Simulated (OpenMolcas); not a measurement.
# A workflow on C8H16 (diisobutylene)

Aim: the energy (HF/STO-3G), then the energy (CASSCF(4,4)/STO-3G), then a single-point energy (CASPT2(4,4)/STO-3G) of C8H16 (diisobutylene). 

The results are computed with OpenMolcas 26.06.

## Step 1: The molecule

C8H16 has 24 atoms, charge 0, and is taken as a singlet. As SMILES, `C=C(C)CC(C)(C)C`. The coordinates come from a GFN2-xTB relaxation. This is one conformer, not always the lowest.

Some bond lengths: C1–C2 1.324 Å, C2–C3 1.500 Å, C2–C4 1.506 Å, C4–C5 1.547 Å, C5–C6 1.532 Å, C5–C7 1.529 Å, C5–C8 1.529 Å, C1–H9 1.077 Å, C1–H10 1.078 Å, C3–H11 1.091 Å, C3–H12 1.087 Å, C3–H13 1.087 Å, C4–H14 1.093 Å, C4–H15 1.092 Å, C6–H16 1.088 Å, C6–H17 1.088 Å. Some angles: C1–C2–C3 121.5°, C1–C2–C4 122.2°, C3–C2–C4 116.2°, C2–C4–C5 115.4°, C4–C5–C6 107.9°, C4–C5–C7 111.1°, C4–C5–C8 110.7°, C6–C5–C7 109.1°, C6–C5–C8 109.0°, C7–C5–C8 109.1°.

## Step 2: A single-point energy at HF/STO-3G (run 1)

The input, input.xyz:

```xyz
24

C      1.469020    -1.406790    -1.418110
C      0.429510    -0.586320    -1.440860
C      0.231310     0.396230    -2.556680
C     -0.652000    -0.631410    -0.393690
C     -0.353500     0.156270     0.904170
C     -1.595220     0.077930     1.797840
C     -0.049860     1.623610     0.598780
C      0.834560    -0.455530     1.646450
H      1.595290    -2.152260    -0.651700
H      2.236810    -1.370820    -2.173310
H     -0.615110     0.083310    -3.170120
H      1.112310     0.450950    -3.191760
H      0.009150     1.389580    -2.173900
H     -0.831530    -1.671920    -0.113160
H     -1.575070    -0.236770    -0.824100
H     -1.423640     0.605890     2.733330
H     -1.837680    -0.956980     2.029990
H     -2.454710     0.528120     1.305350
H      0.865910     1.713260     0.019620
H      0.080710     2.179010     1.525690
H     -0.866600     2.080850     0.043540
H      0.643220    -1.499520     1.884760
H      1.735310    -0.396810     1.041090
H      1.011790     0.080110     2.576790
```

The input, step1.inp:

```
* C8H16 Hartree-Fock
&GATEWAY
Coord = input.xyz
Basis = STO-3G
Group = NoSym
&SEWARD
&SCF
PrOrbitals = 0
```

Started as:

```console
export MOLCAS_MEM=1860
pymolcas step1.inp > step1.log
```

Log:

```text
--- Start Module: gateway ---
[...]
--- Stop Module: gateway /rc=_RC_ALL_IS_WELL_ ---
--- Start Module: seward ---
[...]
      Basis functions           56
--- Stop Module: seward /rc=_RC_ALL_IS_WELL_ ---
[...]
--- Start Module: scf ---
[...]
       Convergence after  10 Iterations
[...]
::    Total SCF energy                               -308.5573581046
[...]
      Total spin, S                                     0.0000000000
[...]
      Total electronic charge=   64.000000
      Total            charge=   -0.000000
[...]
      Dipole Moment (debye):
      Origin of the operator (angstrom)=    0.0308   -0.0810   -0.0845
                   X= -2.9626E-01               Y=  2.4001E-01               Z=  2.8349E-02           Total=  3.8233E-01
      Quadrupole Moment (debye*angstrom):
[...]
--- Stop Module: scf /rc=_RC_ALL_IS_WELL_ ---
[...]
```

Wall time 2.8 s (1 thread of Arm Neoverse V1, shared host); peak memory 0.39 GiB.

## Step 3: A single-point energy at CASSCF(4,4)/STO-3G (run 2)

input.xyz is that of step 2.

The input, step2.input:

```
* C8H16 CASSCF
>>> EXPORT MOLCAS_PRINT=2
&GATEWAY
COORD
input.xyz
BASIS
STO-3G
GROUP
NoSym
&SEWARD
&RASSCF
FILEORB
$CurrDir/step1.ScfOrb
SPIN
1
NACTEL
4 0 0
INACTIVE
30
RAS2
4
ORBLISTING
Nothing
ORBAPPEAR
Compact
```

Started as:

```console
export MOLCAS_MEM=1860
pymolcas step2.input > step2.log
```

Log:

```text
--- Start Module: gateway ---
[...]
--- Stop Module: gateway /rc=_RC_ALL_IS_WELL_ ---
--- Start Module: seward ---
[...]
      Basis functions           56
--- Stop Module: seward /rc=_RC_ALL_IS_WELL_ ---
[...]
--- Start Module: rasscf ---
[...]
      Number of active orbitals                  4
[...]
      Spin quantum number                      0.0
[...]
      Active orbitals                            4
[...]
      Number of CSFs                            20
[...]
      Number of root(s) required                 1
[...]
      Convergence after 16 iterations
[...]
      printout of CI-coefficients larger than  0.05 for root  1
      energy=    -308.614409
      conf/sym  1111     Coeff  Weight
             1  2200  -0.96670 0.93450
             6  2020   0.23566 0.05554
            10  udud  -0.05076 0.00258
            14  0202   0.08203 0.00673
      Natural orbitals and occupation numbers for root  1
      sym 1:   1.982757   1.885318   0.114863   0.017062
      ************************************************************************************************************************
      *                                                    Final results                                                     *
[...]
::    RASSCF root number  1 Total energy:   -308.61440917
[...]
      Total electronic charge=   64.000000
      Total            charge=   -0.000000
[...]
      Dipole Moment (debye):
      Origin of the operator (angstrom)=    0.0308   -0.0810   -0.0845
                   X= -1.8630E-01               Y=  1.4187E-01               Z=  2.4699E-02           Total=  2.3547E-01
      Quadrupole Moment (debye*angstrom):
[...]
--- Stop Module: rasscf /rc=_RC_ALL_IS_WELL_ ---
[...]
```

It took 3.6 s on 1 thread of Arm Neoverse V1, shared host; peak memory 0.39 GiB.

## Step 4: The energy at CASPT2(4,4)/STO-3G (ipea shift 0.25 Eh, pt2 variant SS) (run 3)

input.xyz is that of step 3.

The input, step3.inp:

```
>>> EXPORT MOLCAS_PRINT=2

&GATEWAY
  Coord=input.xyz
  Basis=STO-3G
  Group=NoSym

&SEWARD

&RASSCF
  FileOrb=$CurrDir/step2.RasOrb
  Spin=1
  Nactel=4 0 0
  Inactive=30
  Ras2=4
  OrbListing=Nothing
  OrbAppear=Compact

&CASPT2
  Imaginary=0.2
```

Started as:

```console
export MOLCAS_MEM=1860
pymolcas step3.inp > step3.log
```

Log:

```text
--- Start Module: gateway ---
[...]
--- Stop Module: gateway /rc=_RC_ALL_IS_WELL_ ---
[...]
      Basis functions           56
[...]
--- Start Module: rasscf ---
[...]
      Number of active orbitals                  4
[...]
      Spin quantum number                      0.0
[...]
      Active orbitals                            4
[...]
      Number of CSFs                            20
[...]
      Number of root(s) required                 1
[...]
      Convergence after  4 iterations
[...]
      printout of CI-coefficients larger than  0.05 for root  1
      energy=    -308.614409
      conf/sym  1111     Coeff  Weight
             1  2200  -0.96670 0.93450
             6  2020   0.23566 0.05554
            10  udud  -0.05076 0.00258
            14  0202   0.08203 0.00673
      Natural orbitals and occupation numbers for root  1
      sym 1:   1.982757   1.885318   0.114863   0.017062
      ************************************************************************************************************************
      *                                                    Final results                                                     *
[...]
::    RASSCF root number  1 Total energy:   -308.61440917
[...]
      Total electronic charge=   64.000000
      Total            charge=   -0.000000
[...]
      Dipole Moment (debye):
      Origin of the operator (angstrom)=    0.0308   -0.0810   -0.0845
                   X= -1.8631E-01               Y=  1.4188E-01               Z=  2.4705E-02           Total=  2.3548E-01
      Quadrupole Moment (debye*angstrom):
[...]
--- Stop Module: rasscf /rc=_RC_ALL_IS_WELL_ ---
--- Start Module: caspt2 ---
[...]
      E2 (Variational):          -0.3815224592
      Total energy:            -308.9959316297
[...]
      Reference weight:           0.87263
[...]
::    CASPT2 Root  1     Total energy:   -308.99593163
[...]
--- Stop Module: caspt2 /rc=_RC_ALL_IS_WELL_ ---
[...]
```

Wall time 3.3 s (1 thread of Arm Neoverse V1, shared host); peak memory 0.39 GiB.

## Step 5: Outcome

| quantity | value |
| --- | --- |
| run 1, HF/STO-3G: total energy | -308.55736 Eh |
| run 1, HF/STO-3G: dipole moment | 0.38 D |
| run 1, HF/STO-3G: HOMO energy | -7.91 eV |
| run 1, HF/STO-3G: LUMO energy | 8.77 eV |
| run 1, HF/STO-3G: HOMO–LUMO gap | 16.68 eV |
| run 2, CASSCF(4,4)/STO-3G: total energy | -308.61441 Eh |
| run 2, CASSCF(4,4)/STO-3G: dipole moment (CASSCF density) | 0.24 D |
| run 3, CASPT2(4,4)/STO-3G: total energy | -308.99593 Eh |
| run 3, CASPT2(4,4)/STO-3G: dipole moment (CASSCF density) | 0.24 D |

What this shows: Mulliken charges (run 1, HF/STO-3G) run from -0.19 on C3 to +0.07 on H13; they depend strongly on the basis. Mulliken charges (run 2, CASSCF(4,4)/STO-3G) run from -0.19 on C3 to +0.06 on H13.
